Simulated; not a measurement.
# SiNH₃ + H₂: a complex and its separated parts

The complex below is one end of an elementary step. How strongly is it bound against its free parts?

Method: PBE0-D4/def2-TZVP structures, single points in def2-TZVPP, no counterpoise correction; program: unnamed code, Gaussian basis.

Levels: SPW92, PBE-D4, BLYP-D4, r2SCAN-D4, B97M-V, PBE0-D4, B3LYP-D4, r2SCAN0-D4, BHLYP-D4, CAM-B3LYP-D4, wB97X-V, wB97M-V, B2PLYP, PBE-QIDH, RPA on PBE, Hartree-Fock, MP2, CCSD, CCSD(T).

Correlated methods freeze the cores. B3LYP uses VWN-RPA correlation. B2PLYP carries no dispersion term here.

40 further runs of the same task are left out: 40 set aside as unsound or not needed.

## 1. The system as given

The complex: 7 atoms, charge 0, spin multiplicity 1.

Atoms are counted from 1 here; the program's logs count them from 0.

Bond lengths: Si1–N3 1.593 Å, Si1–H5 1.476 Å, Si1–H6 1.490 Å, H2–H4 0.748 Å, N3–H7 1.012 Å. Angles: N3–Si1–H5 118.1°, N3–Si1–H6 129.5°, H5–Si1–H6 112.4°, Si1–N3–H7 121.1°.

As a file:

```
Si   -0.68324    0.12540   -0.51751
H     0.81072   -1.07458    2.09004
N     0.21225    1.21446   -1.25824
H     1.16122   -0.45261    1.86789
H    -1.61284    0.58659    0.53270
H    -0.75087   -1.34826   -0.72827
H     0.86275    0.94920   -1.98661
```

Its parts: SiNH₃ holds atoms 1, 3, 5, 6, 7; H₂ holds atoms 2, 4. Each part counts its atoms afresh in its own runs.

## 2. Relaxing SiNH₃ alone

File relax-a/in.yaml:

```yaml
crystal:
  periodic: [false, false, false]
  atoms:
    - {symbol: Si, position_ang: [-0.683239, 0.125403, -0.517508]}
    - {symbol: N, position_ang: [0.212248, 1.214457, -1.258240]}
    - {symbol: H, position_ang: [-1.612837, 0.586594, 0.532695]}
    - {symbol: H, position_ang: [-0.750869, -1.348264, -0.728272]}
    - {symbol: H, position_ang: [0.862753, 0.949204, -1.986611]}
basis:
  gaussian: {orbitals: def2-TZVP}
hamiltonian: {xc: pbe0, dispersion: d4}
relax: {f_tol: 0.005, max_steps: 200}
```

Launch:

```sh
$ dft run in.yaml --threads 2 --pin off --events-out ev --progress --plain --max-ram 4352MiB
```

After this run come: Relaxing H₂ alone; SPW92/def2-TZVPP; PBE-D4/def2-TZVPP; BLYP-D4/def2-TZVPP; r2SCAN-D4/def2-TZVPP; B97M-V/def2-TZVPP; PBE0-D4/def2-TZVPP; B3LYP-D4/def2-TZVPP; r2SCAN0-D4/def2-TZVPP; BHLYP-D4/def2-TZVPP; CAM-B3LYP-D4/def2-TZVPP; wB97X-V/def2-TZVPP; wB97M-V/def2-TZVPP; B2PLYP/def2-TZVPP; PBE-QIDH/def2-TZVPP; RPA on PBE/def2-TZVPP; CCSD(T)/def2-TZVPP; Vibrations of SiNH₃; Vibrations of H₂.

What does the calculation give? Wanted: complex less parts, CCSD(T)/def2-TZVPP; with zero-point energy; largest T1 diagnostic.

The runs gave:

```
                              quantity         value
complex less parts, CCSD(T)/def2-TZVPP  -0.99 kJ/mol
                with zero-point energy  +2.96 kJ/mol
                 largest T1 diagnostic         0.019
```

**Reading.** At CCSD(T) the complex lies 0.99 kJ/mol below its parts. Among the functionals PBE-QIDH lands nearest to CCSD(T) (-0.53 kJ/mol) and SPW92 farthest (-5.52 kJ/mol). By rung, the mean size of the error is: LDA 5.52, GGA 1.77, meta-GGA 1.08, hybrid 1.73, range-separated hybrid 1.57, double hybrid 0.77 kJ/mol. PBE-D4 gives a relative energy 2.72 kJ/mol too low, an error of 275 % of the reference. No counterpoise was applied, and triple zeta lacks some correlation, so the CCSD(T) reference has a basis error of its own, and close matches with it are partly luck.

Time and hardware: 98 of the runs behind this (inputs of 2 to 7 atoms) needed 0.15 to 44 s of wall time each (median 2 s), on 2 threads of Intel Xeon Platinum 8375C. For example: BLYP-D4/def2-TZVPP (5 runs), 0.2 to 1.5 s each; PBE0-D4/def2-TZVPP (5 runs), 0.2 to 1.9 s each; r2SCAN-D4/def2-TZVPP (5 runs), 0.65 to 2.4 s each; r2SCAN0-D4/def2-TZVPP (5 runs), 0.55 to 3.7 s each; B97M-V/def2-TZVPP (5 runs), 0.4 to 6 s each; PBE0-D4/def2-TZVP vibrational analysis (5 runs), 0.4 to 44 s each. Each time covers all that its run computed. The hosts were shared, so the times are rough. The program was a development build.
